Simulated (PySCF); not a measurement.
# ReCl₄ (+2): ligand-field states, part 2 of 2

PySCF 2.14.0. Atoms count from 0. The steps go on from the part before.

## Step 8: Ligand-field states: state-averaged CASSCF (angle to the S4 axis at 80°)

What the job is given:

```
{"job": {"kind": "lf", "basis": {"metal": "x2c-TZVPall", "ligand": "x2c-SVPall"}, "nevpt": true, "reuse": true}, "charge": 2, "metal": "Re", "open_shell": "d1"}
Re     0.000000     0.000000     0.000000
Cl     1.490219     1.490219     0.371607
Cl    -1.490219    -1.490219     0.371607
Cl    -1.490219     1.490219    -0.371607
Cl     1.490219    -1.490219    -0.371607
```

With the program's defaults for keys left out, this is: state-averaged CASSCF of the metal d shell, SC-NEVPT2 on the averaged canonical orbitals, state-interaction spin-orbit coupling.

Output:

```text
basis functions 153, electrons 141, active (1e, 5o)
start from the orbitals of the previous structure
stage 1: DIIS on the effective Fock matrix, level shift 0.30
cycle   1  E = -18528.5981717623  dE = -1.853e+04  max|g| = 1.142e+02
cycle   2  E = -18531.1838521072  dE = -2.586e+00  max|g| = 7.750e-01
cycle   3  E = -18532.0538152960  dE = -8.700e-01  max|g| = 7.872e-01
cycle   4  E = -18532.4129781734  dE = -3.592e-01  max|g| = 1.014e-01
cycle   5  E = -18532.4258694544  dE = -1.289e-02  max|g| = 5.258e-02
cycle   6  E = -18532.4300107088  dE = -4.141e-03  max|g| = 3.164e-02
cycle   7  E = -18532.4311122129  dE = -1.102e-03  max|g| = 2.019e-02
cycle   8  E = -18532.4315480899  dE = -4.359e-04  max|g| = 1.085e-02
cycle   9  E = -18532.4317271552  dE = -1.791e-04  max|g| = 6.053e-03
cycle  10  E = -18532.4317968478  dE = -6.969e-05  max|g| = 4.813e-03
...
cycle  36  E = -18532.4318754629  dE = -4.155e-08  max|g| = 3.699e-04
cycle  37  E = -18532.4318754994  dE = -3.646e-08  max|g| = 3.493e-04
cycle  38  E = -18532.4318755354  dE = -3.606e-08  max|g| = 3.278e-04
cycle  39  E = -18532.4318755852  dE = -4.973e-08  max|g| = 2.690e-04
cycle  40  E = -18532.4318756245  dE = -3.928e-08  max|g| = 1.828e-04
stage 2: quasi-Newton rotations from the point of smallest gradient
cycle  42  E = -18532.4318756422  dE = -1.774e-08  max|g| = 1.775e-04
cycle  43  E = -18532.4318756764  dE = -3.424e-08  max|g| = 4.841e-05
cycle  44  E = -18532.4318756851  dE = -8.662e-09  max|g| = 2.121e-05
cycle  45  E = -18532.4318756871  dE = -2.034e-09  max|g| = 1.478e-05
cycle  46  E = -18532.4318756876  dE = -5.020e-10  max|g| = 4.329e-06
converged average energy = -18532.4318756876

 mult deg   label        CASSCF/cm-1   NEVPT2/cm-1
   2   1   2A1                 0.0           0.0
   2   2   2E              12435.4       15677.9
   2   1   2B1             12437.6       16318.0
   2   1   2B2             51633.6       51909.1

spin-orbit levels / cm-1
      0.00  x2  2A1 0.97 2E 0.03
  15003.19  x2  2B1 0.55 2E 0.45
  15760.34  x2  2E 0.97 2A1 0.03
  18633.35  x2  2E 0.55 2B1 0.45
  52571.13  x2  2B2 1.00
```

Wall time 21 s (1 thread of Arm Neoverse V2, shared host); peak memory 0.43 GiB.

Warnings kept with the result: an active orbital is not mainly the metal shell.

An active orbital is only 51 % metal, under the run's own bar for a metal shell, so levels, ζ, ground spin and magnetism of this run may not be those of the metal's shell and are not read here.

## Step 9: Ligand-field states: state-averaged CASSCF (angle to the S4 axis at 90°)

What the job is given:

```
{"job": {"kind": "lf", "basis": {"metal": "x2c-TZVPall", "ligand": "x2c-SVPall"}, "nevpt": true, "reuse": true}, "charge": 2, "metal": "Re", "open_shell": "d1"}
Re     0.000000     0.000000     0.000000
Cl     1.513209     1.513209     0.000000
Cl    -1.513209    -1.513209     0.000000
Cl    -1.513209     1.513209     0.000000
Cl     1.513209    -1.513209     0.000000
```

Method: state-averaged CASSCF of the metal d shell, SC-NEVPT2 on the averaged canonical orbitals, state-interaction spin-orbit coupling.

Output:

```text
basis functions 153, electrons 141, active (1e, 5o)
start from the orbitals of the previous structure
stage 1: DIIS on the effective Fock matrix, level shift 0.30
cycle   1  E = -18526.5501076065  dE = -1.853e+04  max|g| = 1.656e+02
cycle   2  E = -18530.8283896289  dE = -4.278e+00  max|g| = 9.629e-01
cycle   3  E = -18531.6879503600  dE = -8.596e-01  max|g| = 1.069e+00
cycle   4  E = -18532.3353383599  dE = -6.474e-01  max|g| = 2.021e-01
cycle   5  E = -18532.3760372720  dE = -4.070e-02  max|g| = 7.226e-02
cycle   6  E = -18532.3819799168  dE = -5.943e-03  max|g| = 4.572e-02
cycle   7  E = -18532.3843718843  dE = -2.392e-03  max|g| = 2.572e-02
cycle   8  E = -18532.3853676401  dE = -9.958e-04  max|g| = 1.512e-02
cycle   9  E = -18532.3859242721  dE = -5.566e-04  max|g| = 1.129e-02
cycle  10  E = -18532.3860885248  dE = -1.643e-04  max|g| = 1.183e-02
cycle  11  E = -18532.3861888347  dE = -1.003e-04  max|g| = 1.167e-02
cycle  12  E = -18532.3862735694  dE = -8.473e-05  max|g| = 1.067e-02
cycle  13  E = -18532.3863423991  dE = -6.883e-05  max|g| = 9.539e-03
cycle  14  E = -18532.3863532653  dE = -1.087e-05  max|g| = 9.432e-03
cycle  15  E = -18532.3863714011  dE = -1.814e-05  max|g| = 9.032e-03
cycle  16  E = -18532.3863970411  dE = -2.564e-05  max|g| = 8.355e-03
cycle  17  E = -18532.3863801547  dE =  1.689e-05  max|g| = 9.080e-03
cycle  18  E = -18532.3863516402  dE =  2.851e-05  max|g| = 9.953e-03
cycle  19  E = -18532.3863046643  dE =  4.698e-05  max|g| = 1.119e-02
cycle  20  E = -18532.3861848484  dE =  1.198e-04  max|g| = 1.395e-02
cycle  21  E = -18532.3859521190  dE =  2.327e-04  max|g| = 1.810e-02
cycle  22  E = -18532.3854724516  dE =  4.797e-04  max|g| = 2.461e-02
cycle  23  E = -18532.3845480043  dE =  9.244e-04  max|g| = 3.409e-02
stage 2: quasi-Newton rotations from the point of smallest gradient
cycle  25  E = -18532.3864741271  dE = -7.709e-05  max|g| = 5.937e-03
cycle  26  E = -18532.3865390600  dE = -6.493e-05  max|g| = 3.938e-03
cycle  27  E = -18532.3865454873  dE = -6.427e-06  max|g| = 3.982e-03
cycle  28  E = -18532.3865564096  dE = -1.092e-05  max|g| = 4.924e-04
cycle  29  E = -18532.3865571190  dE = -7.094e-07  max|g| = 3.537e-04
cycle  30  E = -18532.3865575719  dE = -4.528e-07  max|g| = 1.475e-04
cycle  31  E = -18532.3865576798  dE = -1.080e-07  max|g| = 8.405e-05
cycle  32  E = -18532.3865577283  dE = -4.848e-08  max|g| = 5.635e-05
cycle  33  E = -18532.3865577415  dE = -1.322e-08  max|g| = 1.960e-05
cycle  34  E = -18532.3865577434  dE = -1.903e-09  max|g| = 6.693e-06
converged average energy = -18532.3865577434

 mult deg   label        CASSCF/cm-1   NEVPT2/cm-1
   2   1   2A1g                0.0           0.0
   2   2   2Eg             14329.2       22735.1
   2   1   2B2g            16831.5       25415.0
   2   1   2B1g            61703.9       67441.7

spin-orbit levels / cm-1
      0.00  x2  2A1g 0.98
  22358.82  x2  2Eg 0.98
  22865.74  x2  2Eg 0.69 2B2g 0.31
  26836.08  x2  2B2g 0.69 2Eg 0.31
  67977.73  x2  2B1g 1.00
```

Run time: 18 s. Hardware: 1 thread of Arm Neoverse V2, shared host; peak memory 0.43 GiB.

Warnings kept with the result: an active orbital is not mainly the metal shell.

An active orbital is only 56 % metal, under the run's own bar for a metal shell, so levels, ζ, ground spin and magnetism of this run may not be those of the metal's shell and are not read here.

## Step 10: Summary of results

What follows sums up all 2 parts.

| quantity | value |
| --- | --- |
| ligand-field states | no level gives a usable value |

Steps 2, 3, 4, 5, 6, 7, 8, 9 are set aside: its active space failed the test for the metal's shell.
